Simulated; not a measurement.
# Co2Pb: one candidate structure, part 3 of 4

Where does Co2Pb go from the start given, cubic Laves (C15) type (Fd-3m, No. 227)?

DFT r2SCAN, scalar-relativistic, plane waves, PAW. The steps go on from the part before.

## 4. Relaxing cell and atoms

Input file input.yaml:

```yaml
crystal:
  lattice:
    - [0.0, 3.6011883325, 3.6011883325]
    - [3.6011883325, 0.0, 3.6011883325]
    - [3.6011883325, 3.6011883325, 0.0]
  atoms:
    - { symbol: Co, position: [0.125, 0.125, 0.125], spin: 2.03 }
    - { symbol: Co, position: [0.625, 0.125, 0.125], spin: 2.03 }
    - { symbol: Co, position: [0.125, 0.125, 0.625], spin: 2.03 }
    - { symbol: Co, position: [0.125, 0.625, 0.125], spin: 2.03 }
    - { symbol: Pb, position: [0.5, 0.5, 0.5] }
    - { symbol: Pb, position: [0.75, 0.75, 0.75] }
basis:
  ecutwfc: 500
kpoints:
  mp_grid: { grid: [10, 10, 10] }
hamiltonian:
  xc: r2scan
scf:
  occupations: { method: gaussian, width: 0.1 }
output:
  forces: true
  stress: true
  eigenvalues: true
  populations: true
  write_density: true
  write_potential: true
  elf: true
  volumetric_format: npy
magnetization:
  spin_polarized: true
relax:
  adjacent_minimum: "off"
  f_tol: 0.01
  max_steps: 80
  cell: { stress_tol: 0.05 }
```

The run is started by

```bash
dft run input.yaml --threads 1 --pin off --max-ram 2560MiB --backend cpu --events-out ev --progress --plain --runs-dir out
```

What it wrote:

```text
Warning: RAYON_NUM_THREADS=1 ignored (pool sized by the plan → 1); use --threads N
Engine: dft, x86_64-unknown-linux-gnu
Pseudopotentials: kind: paw
Pseudopotential: Co, paw, valence charge 17, recommended cutoff 500 eV (meta_gga), Co.paw
Pseudopotential: Pb, paw, valence charge 14, recommended cutoff 500 eV (meta_gga), Pb.paw
Functional definition: r2SCAN
  parameter k0 = 0.174
  parameter k1 = 0.065
  parameter a1 = 4.9479
  exchange = r2scan_x(k0 = k0, k1 = k1, a1 = a1)
  correlation = r2scan_c
Crystal: 6 atoms, lattice volume = 93.404 Å³
Basis set: ecut = 500 eV, 2421 PW (Γ), exchange–correlation on 160×160×160 points (64 copies of the dense FFT grid, shifted against one another)
Bands: 63, of which v1, the nominal top of the filled ones, is band 48 counted from 1 (47 counted from 0)
Symmetry: 48 space group operations
Space group: Fd-3m (ITA 227), of the structure as read, at distance tolerance 4.5e-5 Å
Magnetic group: BNS 227.128 (UNI 1630), of the structure as read, at distance tolerance 4.5e-5 Å
k-points: 47 of 1000
Non-local potential: Co, projectors of the file, l = 0: 3, l = 1: 2, l = 2: 3, l = 3: 1
Non-local potential: Pb, projectors of the file, l = 0: 2, l = 1: 2, l = 2: 2, l = 3: 2
PAW form: soft (Blöchl's): semilocal exchange-correlation on the pseudo side does not see the compensation charge
PAW frozen core: Co, regenerated for the run's functional (the file was generated under x = pbe(κ = 0.804, μ = 0.2195149727645171), c = pbe(β = 0.06672455060314922))
PAW frozen core: Pb, regenerated for the run's functional (the file was generated under x = pbe(κ = 0.804, μ = 0.2195149727645171), c = pbe(β = 0.06672455060314922))
PAW one-centre angular grid: Co, 590 points (default); XC on 160 Gauss nodes
PAW one-centre angular grid: Pb, 590 points (default); XC on 160 Gauss nodes
Initial density: superposition of atomic densities (chi_scale 0.1, normalization cell)
Starting moments: Σ|m| = 8.12 μB on 4 of 6 sites
Initial wavefunctions: pseudopotential atomic-orbital guess
Functional: x = r2scan, c = r2scan; τ floored in thin density (d = 2e-4 eV/Å³)
iter 1 solved again at ethr=2.22e-3 eV; its pass at ethr=3.10e-3 eV (dr2=2.13e0 eV) is discarded
SCF iter   1: F=—  HF=-44361.742541 eV  |F-HF|=—  |Δ(HF+E_count)|=         —  Δρ=3.91e-2 (↑2.38e-2 ↓3.91e-2)  dr2=2.24e0  dr2_τ=2.48e-2  dr2_m=6.36e-1  M=7.718 μB ∫|m|=8.289 μB  β_m=1.00  ethr=2.22e-3  ⟨swp⟩=3.3  Hψ=34393  notcnv=0
Mixer restart at iter 1: flushing history
preconditioner: auto → Kerker (q_TF=auto, 2.741 Å⁻¹)  [metal: Δε(μ)=0.005 eV  Ē_g=12.102 eV  σ=0.100 eV  W_gap=0.03  n_scr=26 (ndim 8)  ℏωp=30.7 eV  f_vac=0.000  D(μ)=8.84/eV (n_scr^D=112)]
spin=Collinear: Kerker preconditioning applied to the charge; magnetization (m = ρ↑ − ρ↓) channel mixes plain (no charge-response kernel on spin).
SCF iter   2: F=—  HF=-44362.592176 eV  |F-HF|=—  |Δ(HF+E_count)|=   8.50e-1  Δρ=1.76e-2 (↑1.67e-2 ↓1.76e-2)  dr2=2.25e0  dr2_τ=3.98e-3  dr2_m=1.17e-2  M=7.564 μB ∫|m|=8.439 μB  β_m=1.00  ethr=2.22e-3  ⟨swp⟩=3.2  Hψ=10120  notcnv=0  defer=99  κ⁻¹=1.0e0(r=1)
SCF iter   3: F=—  HF=-44363.658981 eV  |F-HF|=—  |Δ(HF+E_count)|=    1.07e0  Δρ=1.60e-2 (↑1.38e-2 ↓1.60e-2)  dr2=1.89e0  dr2_τ=2.41e-3  dr2_m=2.74e-3  M=7.501 μB ∫|m|=8.448 μB  β_m=1.00  ethr=2.22e-3  ⟨swp⟩=2.0  Hψ=7585  notcnv=0  defer=558  κ⁻¹=2.5e-2(r=2)
SCF iter   4: F=—  HF=-44364.454449 eV  |F-HF|=—  |Δ(HF+E_count)|=   7.95e-1  Δρ=9.46e-3 (↑8.87e-3 ↓9.46e-3)  dr2=3.16e-1  dr2_τ=4.93e-3  dr2_m=2.46e-2  M=7.078 μB ∫|m|=8.207 μB  β_m=1.00  ethr=1.97e-3  ⟨swp⟩=3.9  Hψ=12126  notcnv=0  defer=556  κ⁻¹=5.5e-3(r=3)
SCF iter   5: F=—  HF=-44363.969501 eV  |F-HF|=—  |Δ(HF+E_count)|=   4.85e-1  Δρ=7.31e-3 (↑5.90e-3 ↓7.31e-3)  dr2=6.54e-2  dr2_τ=3.41e-3  dr2_m=2.31e-3  M=7.082 μB ∫|m|=8.101 μB  β_m=1.00  ethr=3.29e-4  ⟨swp⟩=2.4  Hψ=9000  notcnv=0  defer=572  κ⁻¹=4.8e-3(r=4)
SCF iter   6: F=—  HF=-44364.907630 eV  |F-HF|=—  |Δ(HF+E_count)|=         —  Δρ=1.69e-2 (↑7.52e-3 ↓1.69e-2)  dr2=9.73e-2  dr2_τ=1.68e-3  dr2_m=1.06e-1  M=6.846 μB ∫|m|=7.823 μB  β_m=1.00  ethr=6.81e-5  ⟨swp⟩=2.0  Hψ=11271  notcnv=0  defer=572
Mixer restart at iter 6: flushing history
SCF iter   7: F=—  HF=-44365.008429 eV  |F-HF|=—  |Δ(HF+E_count)|=   1.01e-1  Δρ=2.96e-2 (↑9.58e-3 ↓2.96e-2)  dr2=8.90e-1  dr2_τ=3.72e-3  dr2_m=9.83e-2  M=7.365 μB ∫|m|=8.258 μB  β_m=1.00  ethr=5.21e-5  ⟨swp⟩=2.0  Hψ=11320  notcnv=0  defer=574
SCF iter   8: F=—  HF=-44365.002659 eV  |F-HF|=—  |Δ(HF+E_count)|=   5.77e-3  Δρ=7.93e-3 (↑5.34e-3 ↓7.93e-3)  dr2=1.61e-1  dr2_τ=6.62e-3  dr2_m=1.73e-3  M=7.395 μB ∫|m|=8.290 μB  β_m=1.00  ethr=5.21e-5  ⟨swp⟩=2.0  Hψ=12176  notcnv=0  defer=561  κ⁻¹=1.0e0(r=1)
SCF iter   9: F=—  HF=-44365.058586 eV  |F-HF|=—  |Δ(HF+E_count)|=         —  Δρ=4.65e-3 (↑1.76e-3 ↓4.65e-3)  dr2=1.86e-2  dr2_τ=2.65e-4  dr2_m=3.53e-3  M=7.417 μB ∫|m|=8.304 μB  β_m=1.00  ethr=5.21e-5  ⟨swp⟩=2.0  Hψ=8608  notcnv=0  defer=561
Mixer restart at iter 9: flushing history
SCF iter  10: F=—  HF=-44365.049532 eV  |F-HF|=—  |Δ(HF+E_count)|=   9.05e-3  Δρ=8.12e-3 (↑2.47e-3 ↓8.12e-3)  dr2=9.26e-2  dr2_τ=1.09e-4  dr2_m=7.38e-3  M=7.528 μB ∫|m|=8.417 μB  β_m=1.00  ethr=5.21e-5  ⟨swp⟩=2.0  Hψ=9828  notcnv=0  defer=561
SCF iter  11: F=—  HF=-44365.040706 eV  |F-HF|=—  |Δ(HF+E_count)|=   8.83e-3  Δρ=1.54e-3 (↑1.54e-3 ↓1.38e-3)  dr2=1.61e-2  dr2_τ=3.19e-4  dr2_m=2.22e-5  M=7.511 μB ∫|m|=8.407 μB  β_m=1.00  ethr=5.21e-5  ⟨swp⟩=2.0  Hψ=8696  notcnv=0  defer=561  κ⁻¹=1.0e0(r=1)
SCF iter  12: F=—  HF=-44365.040768 eV  |F-HF|=—  |Δ(HF+E_count)|=   6.21e-5  Δρ=9.61e-4 (↑9.50e-4 ↓9.61e-4)  dr2=5.13e-3  dr2_τ=7.00e-5  dr2_m=3.40e-6  M=7.500 μB ∫|m|=8.400 μB  β_m=1.00  ethr=1.67e-5  ⟨swp⟩=1.3  Hψ=7025  notcnv=0  defer=561  κ⁻¹=3.5e-2(r=2)
SCF iter  13: F=—  HF=-44365.040343 eV  |F-HF|=—  |Δ(HF+E_count)|=   4.25e-4  Δρ=7.50e-4 (↑7.01e-4 ↓7.50e-4)  dr2=1.88e-3  dr2_τ=4.39e-5  dr2_m=1.44e-6  M=7.494 μB ∫|m|=8.396 μB  β_m=1.00  ethr=5.35e-6  ⟨swp⟩=1.1  Hψ=5961  notcnv=0  defer=559  κ⁻¹=6.8e-3(r=3)
SCF iter  14: F=—  HF=-44365.040377 eV  |F-HF|=—  |Δ(HF+E_count)|=   3.44e-5  Δρ=3.23e-4 (↑2.34e-4 ↓3.23e-4)  dr2=2.02e-4  dr2_τ=1.43e-6  dr2_m=2.27e-6  M=7.484 μB ∫|m|=8.390 μB  β_m=1.00  ethr=1.95e-6  ⟨swp⟩=2.0  Hψ=10829  notcnv=0  defer=559  κ⁻¹=1.7e-4(r=4)
SCF iter  15: F=—  HF=-44365.040426 eV  |F-HF|=—  |Δ(HF+E_count)|=   4.88e-5  Δρ=3.07e-4 (↑1.59e-4 ↓3.07e-4)  dr2=1.54e-4  dr2_τ=5.88e-7  dr2_m=6.83e-6  M=7.481 μB ∫|m|=8.386 μB  β_m=1.00  ethr=2.10e-7  ⟨swp⟩=1.0  Hψ=6022  notcnv=0  defer=559  κ⁻¹=5.3e-5(r=5)
SCF iter  16: F=—  HF=-44365.040401 eV  |F-HF|=—  |Δ(HF+E_count)|=   2.48e-5  Δρ=2.05e-4 (↑1.03e-4 ↓2.05e-4)  dr2=5.04e-5  dr2_τ=5.19e-7  dr2_m=2.53e-6  M=7.478 μB ∫|m|=8.381 μB  β_m=1.00  ethr=1.61e-7  ⟨swp⟩=2.0  Hψ=10176  notcnv=0  defer=559  κ⁻¹=6.9e-6(r=6)
SCF iter  17: F=—  HF=-44365.040420 eV  |F-HF|=—  |Δ(HF+E_count)|=   1.84e-5  Δρ=1.59e-4 (↑7.90e-5 ↓1.59e-4)  dr2=3.19e-5  dr2_τ=1.26e-7  dr2_m=1.57e-6  M=7.478 μB ∫|m|=8.381 μB  β_m=1.00  ethr=5.25e-8  ⟨swp⟩=1.4  Hψ=6655  notcnv=0  defer=559  κ⁻¹=2.1e-6(r=7)
SCF iter  18: F=—  HF=-44365.040434 eV  |F-HF|=—  |Δ(HF+E_count)|=   1.40e-5  Δρ=3.35e-5 (↑2.10e-5 ↓3.35e-5)  dr2=1.45e-6  dr2_τ=7.80e-9  dr2_m=5.23e-8  M=7.479 μB ∫|m|=8.384 μB  β_m=1.00  ethr=3.32e-8  ⟨swp⟩=2.0  Hψ=9073  notcnv=0  defer=559  κ⁻¹=5.2e-7(r=8)
SCF iter  19: F=—  HF=-44365.040429 eV  |F-HF|=—  |Δ(HF+E_count)|=   4.25e-6  Δρ=4.28e-5 (↑1.46e-5 ↓4.28e-5)  dr2=1.88e-6  dr2_τ=6.53e-9  dr2_m=2.20e-7  M=7.480 μB ∫|m|=8.384 μB  β_m=1.00  ethr=1.51e-9  ⟨swp⟩=2.0  Hψ=10470  notcnv=0  defer=559  κ⁻¹=2.0e-6(r=8)
SCF iter  20: F=—  HF=-44365.040433 eV  |F-HF|=—  |Δ(HF+E_count)|=   3.72e-6  Δρ=1.06e-5 (↑4.79e-6 ↓1.06e-5)  dr2=1.08e-7  dr2_τ=1.92e-9  dr2_m=1.10e-8  M=7.479 μB ∫|m|=8.384 μB  β_m=1.00  ethr=1.51e-9  ⟨swp⟩=2.0  Hψ=10472  notcnv=0  defer=559  κ⁻¹=3.8e-6(r=8)
SCF iter  21: F=—  HF=-44365.040433 eV  |F-HF|=—  |Δ(HF+E_count)|=   6.37e-8  Δρ=9.41e-6 (↑6.57e-6 ↓9.41e-6)  dr2=1.27e-7  dr2_τ=8.61e-10  dr2_m=2.50e-9  M=7.479 μB ∫|m|=8.383 μB  β_m=1.00  ethr=1.12e-10  ⟨swp⟩=2.0  Hψ=9155  notcnv=0  defer=559  κ⁻¹=2.7e-6(r=8)
SCF iter  22: F=—  HF=-44365.040433 eV  |F-HF|=—  |Δ(HF+E_count)|=   3.07e-8  Δρ=2.61e-6 (↑2.12e-6 ↓2.61e-6)  dr2=3.35e-9  dr2_τ=1.41e-10  dr2_m=8.84e-10  M=7.479 μB ∫|m|=8.383 μB  β_m=1.00  ethr=1.12e-10  ⟨swp⟩=2.0  Hψ=9093  notcnv=0  defer=559  κ⁻¹=9.8e-7(r=8)
SCF iter  23: F=-44365.040433 eV  HF=-44365.040433 eV  |F-HF|=1.15e-8  |Δ(HF+E_count)|=   6.66e-8  Δρ=4.30e-6 (↑1.49e-6 ↓4.30e-6)  dr2=2.10e-8  dr2_τ=6.66e-11  dr2_m=2.28e-9  M=7.479 μB ∫|m|=8.383 μB  ethr=3.49e-12  ⟨swp⟩=14.0  Hψ=46588  notcnv=0
SCF 1 converged in 23 iterations: F = -44365.040433 eV  dr2 = 2.10e-8
relax step   1: F+E_penalty+E_count = -44365.04043311 eV  Δ(F+E_penalty+E_count) = +0.000e0 eV  max|allowed force component| = 5.089e-17 eV/Å  Δτ_max = 0.0000 Å  P = +2.057 GPa  Ω = 93.404 Å³  (23 SCF iters, dr2 threshold 1.00e-7 eV, accepted)
[... 21 lines left out ...]
relax step   2: F+E_penalty+E_count = -44365.05220379 eV  Δ(F+E_penalty+E_count) = -1.177e-2 eV  max|allowed force component| = 1.650e-16 eV/Å  Δτ_max = 0.0000 Å  P = +0.239 GPa  Ω = 95.231 Å³  energy of the carried Pulay correction = -1.112e-3 eV  (13 SCF iters, dr2 threshold 6.00e-7 eV, accepted)
[... 15 lines left out ...]
relax step   3: F+E_penalty+E_count = -44365.05224749 eV  Δ(F+E_penalty+E_count) = -4.371e-5 eV  max|allowed force component| = 2.745e-16 eV/Å  Δτ_max = 0.0000 Å  P = +0.009 GPa  Ω = 95.476 Å³  energy of the carried Pulay correction = -1.259e-3 eV  (10 SCF iters, dr2 threshold 1.42e-7 eV, accepted)
[... 22 lines left out ...]
relax step   4: F+E_penalty+E_count = -44365.05362649 eV  Δ(F+E_penalty+E_count) = -1.379e-3 eV  max|allowed force component| = 2.776e-16 eV/Å  Δτ_max = 0.0000 Å  P = +0.029 GPa  Ω = 95.476 Å³  stress off target by 2.94e-2 GPa  SCF on the basis re-selected at this cell (its energy is not comparable with the rows above)  (17 SCF iters)
basis re-selected at this cell: Δ(F+E_penalty+E_count) = -1.379e-3 eV, ΔP = +0.020 GPa vs the last step (what re-selecting the basis moved, of the pressure what is left beyond the Pulay correction that the steps carried, after the strain that the cell walked since its last selection, with what the two solves' SCF thresholds leave and, on support functions, any second-order correction that the steps lacked; it is no measure of the basis error at this ecutwfc). This SCF's stress stands 2.94e-2 GPa from its target on what of the cell is left free (relax.cell.stress_tol is 5.00e-2 GPa) and its largest allowed force component is 2.78e-16 eV/Å (relax.f_tol is 1.00e-2 eV/Å): within both
SCF converged after 17 iterations
Stability not checked: this state was not tested for a lower state beside it, because the mixer in use, unlike msr1, does not test its closes by its own steps (another_mixer; see scf.mixing.algorithm and scf.lower_state_search)
Magnetization: 7.5928 μB (51.7964 up, 44.2036 down)
Absolute magnetization: 8.4662 μB (∫|ρ↑−ρ↓|, with the PAW one-centre terms)
Spin contamination: 0.3302 ħ² per cell (⟨S²⟩ above its minimum at these occupations)
Per-site moments (μB) at R_I (Å): [(1.9799844775320774, 1.0581081801913903), (1.979984477532077, 1.0581081801913903), (1.9799844775320752, 1.0581081801913903), (1.9799844775320765, 1.0581081801913903), (-0.008831275221997418, 1.2407418209919467), (-0.008831275221997347, 1.2407418209919467)]
Free energy (F): -44365.053626 eV
Harris-Foulkes:  -44365.053626 eV  (|F-HF|=2.91e-11)
Internal energy: -44365.018602 eV  (E = F + TS)
E sigma→0 (E₀):  -44365.036114 eV
Entropy (-TS):   -0.035024 eV (-5.837 meV/atom)
Fermi energy:    15.959097 eV
--- Per-component energies (eV) ---
  E_band       = -1223.395615
  E_kinetic    = 2387.521435
  E_local      = -15246.807785  (includes V_loc(G=0)·N_el)
  E_nonlocal   = 2549.931003
  E_hartree    = 6477.428047
  E_xc         = -1039.306057
  E_vxc        = -1198.979618  (∫ρ·V_xc dr)
  E_paw        = -26983.514083  (= ΣΔE_a)
  E_vpaw       = -2749.145802  (= ΣTr[D̂ρ^β])
  E_aug_tail   = 0.000161  (compensation charges beyond the density's cutoff)
  E_vtau       = 79.227925  (kinetic-family band-sum trace: ∫τ·v_τ [+ j·A + Jᵃ·Aᵃ] dr)
  E_ewald      = -12511.021503
  E_core_change = 0.750180  (= ΣΔE_core)
  E_smearing   = -0.035024  (= −TS)
  E_closure    = 0.000000  (closes the sum)
  Σ components = -44365.053626   (vs F -44365.053626, Δ=0.00e0)
--- Forces (eV/Å), atoms counted from 1 ---
  atom   1  Co     0.00000000    -0.00000000     0.00000000
  atom   2  Co     0.00000000    -0.00000000     0.00000000
  atom   3  Co     0.00000000    -0.00000000    -0.00000000
  atom   4  Co     0.00000000    -0.00000000     0.00000000
  atom   5  Pb     0.00000000     0.00000000     0.00000000
  atom   6  Pb    -0.00000000    -0.00000000    -0.00000000
  max |Σ_I F_I| component: 5.55e-17 eV/Å
--- Stress (GPa, compression-positive) ---
        0.029374       0.000000      -0.000000
        0.000000       0.029374      -0.000000
       -0.000000      -0.000000       0.029374
  P = ⅓ Tr σ = 0.0294 GPa (0.294 kbar)
--- Band table (eV; the first three rows and the last of 94) ---
  k-point 0 ↑: bands = ["-84.4746", "-84.4515", "-84.4515", "-84.4515", "-46.6633", "-46.5063", "-46.5063", "-46.5063", "-46.1802", "-46.1802", "-46.1659", "-46.1659", "-46.1659", "-46.1147", "-46.1147", "-46.1147", "-1.9238", "-1.9238", "-1.9238", "-1.9007", "-1.9007", "-1.5705", "-1.5705", "-1.5705", "-1.5528", "-1.5528", "3.2718", "9.9932", "10.2480", "10.7535", "10.7535", "10.7535", "11.6103", "11.6103", "11.6103", "12.2125", "12.2125", "13.0279", "13.0279", "13.0279", "13.1141", "13.1141", "13.1763", "13.1763", "13.1763", "14.5629", "14.5629", "14.5629", "14.6958", "14.6958", "14.6958", "15.5377", "16.7366", "17.0008", "17.0008", "17.0008", "19.3722", "19.3722", "21.0865", "21.0865", "21.0865", "28.2384", "28.2384"]
[... 3 lines left out ...]
--- Relaxed structure (3 steps of the walk, 3 accepted, 1 SCFs on fresh bases) ---
  F+E_penalty+E_count = -44365.05362649 eV   max|allowed force component| = 2.776e-16 eV/Å   (the final SCF, on the basis selected at the relaxed cell)
  cell:  # Å, volume = 95.4758 Å³
    - [3.3438378965877295e-35, 3.627614397295949, 3.627614397295949]
    - [3.627614397295949, 1.0327582670190231e-34, 3.627614397295949]
    - [3.627614397295949, 3.627614397295949, 8.257587781826398e-35]
  atoms:
    - { symbol: Co, position: [0.125, 0.125, 0.125] }
    - { symbol: Co, position: [0.625, 0.125, 0.125] }
    - { symbol: Co, position: [0.125, 0.125, 0.625] }
    - { symbol: Co, position: [0.125, 0.625, 0.125] }
    - { symbol: Pb, position: [0.5, 0.5, 0.5] }
    - { symbol: Pb, position: [0.75, 0.75, 0.75] }
--- Löwdin populations: 6 sites ---
  site symbol       q [e]    m [muB]
     0     Co     16.5467     1.9709
     1     Co     16.5467     1.9709
     2     Co     16.5467     1.9709
     3     Co     16.5467     1.9709
     4     Pb     14.4585    -0.0463
     5     Pb     14.4585    -0.0463
  spilling = 0.009335 (of n_electrons = 96.000000)
```

Run time: 4.2 min. Hardware: 1 thread of Intel Xeon 6975P-C (Granite Rapids), shared host; peak memory 1.1 GiB.

The steps of the relaxation:

| step | E - E(step 1) (eV/cell) | largest force component (eV/Å) | pressure (GPa) | volume (Å³) |
| --- | --- | --- | --- | --- |
| 1 | 0.0000 | 0.0000 | 2.06 | 93.40 |
| 2 | -0.0118 | 0.0000 | 0.24 | 95.23 |
| 3 | -0.0118 | 0.0000 | 0.01 | 95.48 |
| 4 | -0.0132 | 0.0000 | 0.03 | 95.48 |

Step 1 is the start. Step 4 repeats the geometry before it on a plane-wave basis chosen anew for that cell, so its energy need not be comparable with the rows above.

Lengths and angles in the start's conventional setting:

|  | before | after | change |
| --- | --- | --- | --- |
| a (Å) | 7.202 | 7.255 | +0.7 % |
| b (Å) | 7.202 | 7.255 | +0.7 % |
| c (Å) | 7.202 | 7.255 | +0.7 % |
| volume (Å³/atom) | 15.57 | 15.91 | +2.2 % |
| shortest distance (Å) | 2.546 | 2.565 | +0.7 % |
| space group (0.01 Å) | Fd-3m | Fd-3m | same |

Forces and stress were held to the start's 48 operations: a distortion of lower symmetry was not tested.

Site by site:

| atom | moment in the atom's sphere (μB) | Löwdin electrons |
| --- | --- | --- |
| Co1 | 1.98 | 16.55 |
| Co2 | 1.98 | 16.55 |
| Co3 | 1.98 | 16.55 |
| Co4 | 1.98 | 16.55 |
| Pb5 | -0.01 | 14.46 |
| Pb6 | -0.01 | 14.46 |

The Löwdin counts miss 0.90 of the 96 electrons, which the atomic orbitals do not span, so they are no charges.

Axes a, b and c in the maps are those of this run's conventional cell (a, b, c = 7.255, 7.255, 7.255 Å).

Density in a lattice plane of the grid's cell (edges 7.26 and 7.26 Å, at 0.125 of the third edge), which holds Co.

Ten even steps from '0' (0.15 e/Å³) to '9' (33.41 e/Å³):
```
000000000000000000000100
000000000000000000004940
000000000000000000004940
000000000000000000000100
000000000000000000000000
000000000000000100000000
000000000000004940000000
000000000000004940000000
000000000000000100000000
000000000000000000000000
000000000100000000000000
000000004940000000000000
000000004940000000000000
000000000100000000000000
000000000000000000000000
000100000000000000000000
004940000000000000000000
004940000000000000000000
000100000000000000000000
000000000000000000000000
```
Columns run along the first of these edges and rows up along the second, over one cell in 24 and 20 even steps from the bottom left corner. Atoms in the plane (fractional): Co at (0.12, 0.12), Co at (0.62, 0.62), Co at (0.38, 0.38), Co at (0.88, 0.88).

ELF in the same plane.

Ten even steps from ' ' (0.11) to '@' (0.94):
```
..::::..............::::::::::::::..  ..--==--..
  ..----::::::..    ..::::::::--::..  ::%%@@%%::
  ..::--::::::::..    ..::::::----..  ::%%@@%%::
  ..::::::::::::::..............::::....--==--..
  ....::::------::::....          ..::..        
........::::::::::::::..  ..--==--....::::......
::..    ..::::::::--::..  ::%%@@%%::  ..----::::
::::..    ..::::::----..  ::%%@@%%::  ..::--::::
::::::..............::::....--==--..  ..::::::::
----::::....          ..::..          ....::::--
::::::::::..  ..--==--....::::..............::::
::::::--::..  ::%%@@%%::  ..----::::::..    ..::
::::::----..  ::%%@@%%::  ..::--::::::::..    ..
........::::....--==--..  ..::::::::::::::......
          ..::..          ....::::------::::....
  ..--==--....::::..............::::::::::::::..
  ::%%@@%%::  ..----::::::..    ..::::::::--::..
  ::%%@@%%::  ..::--::::::::..    ..::::::----..
....--==--..  ..::::::::::::::..............::::
::..          ....::::------::::....          ..
```
Columns run along the first of these edges and rows up along the second, over one cell in 24 and 20 even steps from the bottom left corner. Atoms in the plane (fractional): Co at (0.12, 0.12), Co at (0.62, 0.62), Co at (0.38, 0.38), Co at (0.88, 0.88).

Both are smooth fields of the valence electrons: close to the nuclei they are not physical.

Spin density (up less down) in a lattice plane of the grid's cell (edges 7.26 and 7.26 Å, at 0.125 of the third edge), which holds Co.

Ten even steps from ' ' (-0.02 e/Å³) to '@' (4.73 e/Å³):
```
                                          ..    
                                      ..==@@==..
                                      ..==@@==..
                                          ..    
                                                
                              ..                
                          ..==@@==..            
                          ..==@@==..            
                              ..                
                                                
                  ..                            
              ..==@@==..                        
              ..==@@==..                        
                  ..                            
                                                
      ..                                        
  ..==@@==..                                    
  ..==@@==..                                    
      ..                                        
                                                
```
Columns run along the first of these edges and rows up along the second, over one cell in 24 and 20 even steps from the bottom left corner. Atoms in the plane (fractional): Co at (0.12, 0.12), Co at (0.62, 0.62), Co at (0.38, 0.38), Co at (0.88, 0.88).

The highest ELF values outside the cores: 0.49 between the atoms, 1.6 Å from Co.

(Part 3 of 4 ends here.)
